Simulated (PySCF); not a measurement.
**singlet [SiCl3]+ at 6 levels**

Aim: a comparison of 6 runs (B3LYP/STO-6G, SVWN5/STO-6G, BCCD(T)/STO-6G, CCSDT(Q)/STO-6G, QCISD(T)/STO-6G, CISD/STO-6G) of singlet [SiCl3]+. The job is set up through a Python script.

The results are computed with PySCF 2.14.0.

3 further runs of the same task are left out: 3 set aside as unsound or not needed.

**1. The molecule**

[SiCl3]+ has 4 atoms, charge +1, and is taken as a singlet. SMILES of the parent species: `Cl[Si](Cl)Cl`. The coordinates come from a PBE0-D4/def2-TZVP relaxation. That shape belongs to the parent species and isn't relaxed for this state.

Bond lengths: Cl1–Si2 2.043 Å, Si2–Cl3 2.043 Å, Si2–Cl4 2.043 Å. Angles: Cl1–Si2–Cl3 109.4°, Cl1–Si2–Cl4 109.4°, Cl3–Si2–Cl4 109.5°.

**2. A single-point energy at B3LYP/STO-6G (run 1)**

input.py

```python
from pyscf import gto, dft

molecule = gto.Mole()
molecule.atom = '''
Cl    -2.881454    -1.117962     1.946607
Si     0.219397     0.735859     0.586949
Cl     3.202519    -1.707934     0.413850
Cl    -0.540462     2.089848    -2.947406
'''
molecule.spin = 0
molecule.max_memory = 1860
molecule.basis = 'sto-6g'
molecule.charge = 1
molecule.unit = 'bohr'
molecule.verbose = 4
molecule.build()

mf = dft.RKS(molecule, xc='b3lyp')
mf.conv_tol = 1e-10
mf.grids.level = 5
mf.kernel()
if not mf.converged:
    mf = mf.newton().run(mf.mo_coeff, mf.mo_occ)

e_final = mf.e_tot
print('Final energy', e_final)
```

Run with:

```
$ OMP_NUM_THREADS=1 python input.py
```

The program printed:

```text
PySCF version 2.14.0

[... 70 lines left out ...]
converged SCF energy = -1664.07046312222
Final energy -1664.0704631222175
```

Wall time 7.2 s (1 thread of Arm Neoverse V1, shared host); peak memory 0.27 GiB.

**3. The energy at SVWN5/STO-6G (run 2)**

calc.py

```python
from pyscf import gto, dft

mol = gto.Mole()
mol.atom = '''
Cl    -2.881454    -1.117962     1.946607
Si     0.219397     0.735859     0.586949
Cl     3.202519    -1.707934     0.413850
Cl    -0.540462     2.089848    -2.947406
'''
mol.verbose = 3
mol.basis = 'sto-6g'
mol.unit = 'bohr'
mol.charge = 1
mol.max_memory = 1860
mol.build()

ks = dft.RKS(mol, xc='svwn')
ks.conv_tol = 1e-10
ks.grids.level = 5
ks.kernel()
if not ks.converged:
    ks = ks.newton().run(ks.mo_coeff, ks.mo_occ)

e_final = ks.e_tot
print(f'total energy: {e_final:.8f} hartree')
```

Run with:

```
$ OMP_NUM_THREADS=1 python calc.py
```

The program printed:

```text
converged SCF energy = -1658.28069692236
total energy: -1658.28069692 hartree
```

It took 4.8 s on 1 thread of Arm Neoverse V1, shared host; peak memory 0.15 GiB.

Runs 3 to 5 aren't shown in full; the table further down has their settings and results.

**4. The energy at CISD/STO-6G (run 6)**

run.py

```python
from pyscf import gto, ci

mol = gto.M(
    atom='''
Cl    -2.881454    -1.117962     1.946607
Si     0.219397     0.735859     0.586949
Cl     3.202519    -1.707934     0.413850
Cl    -0.540462     2.089848    -2.947406
''',
    max_memory=1860,
    basis='sto-6g',
    unit='bohr',
    charge=1,
    verbose=3,
)

mf = mol.RHF()
mf.conv_tol = 1e-10
mf.kernel()
if not mf.converged:
    mf = mf.newton().run(mf.mo_coeff, mf.mo_occ)

cisd = ci.CISD(mf, frozen=20)
cisd.kernel()
etot = cisd.e_tot
print('E(%s) = %.9f' % ('CISD', etot))
```

Run with:

```
$ OMP_NUM_THREADS=1 python run.py
```

The program printed:

```text
converged SCF energy = -1661.66277841482
E(RCISD) = -1661.746180934434  E_corr = -0.08340251961424605
E(CISD) = -1661.746180934
```

Run time: 1.9 s. Hardware: 1 thread of Arm Neoverse V1, shared host; peak memory 0.12 GiB.

**5. The series**

```tsv
run	level	integration grid	frozen core orbitals	energy (Eh)	HOMO energy (eV)	LUMO energy (eV)	HOMO–LUMO gap (eV)	wall time
1	B3LYP/STO-6G	5	–	-1664.070463	-14.42	-10.89	3.53	7.2 s
2	SVWN5/STO-6G	5	–	-1658.280697	-13.21	-11.39	1.82	4.8 s
3	BCCD(T)/STO-6G	–	20	-1661.754101	–	–	–	2.3 s
4	CCSDT(Q)/STO-6G	–	20	-1661.755544	-18.32	-7.52	10.81	7.5 s
5	QCISD(T)/STO-6G	–	20	-1661.755273	-18.32	-7.52	10.81	2 s
6	CISD/STO-6G	–	20	-1661.746181	-18.32	-7.52	10.81	1.9 s
```

**6. Outcome**

| quantity | value |
| --- | --- |
| run 6: total energy | -1661.74618 Eh |
| run 6: HOMO energy (Hartree–Fock orbitals) | -18.32 eV |
| run 6: LUMO energy (Hartree–Fock orbitals) | -7.52 eV |
| run 6: HOMO–LUMO gap (Hartree–Fock orbitals) | 10.81 eV |
| run 6: correlation energy (20 core orbitals frozen) | -83.4 mEh |

What this shows: Totals of different functionals can't be ranked against each other. In runs 1, 2, 3, 4, 5, 6 the basis is minimal, so the values are rough. All runs together took 26 s, the longest 7.5 s.
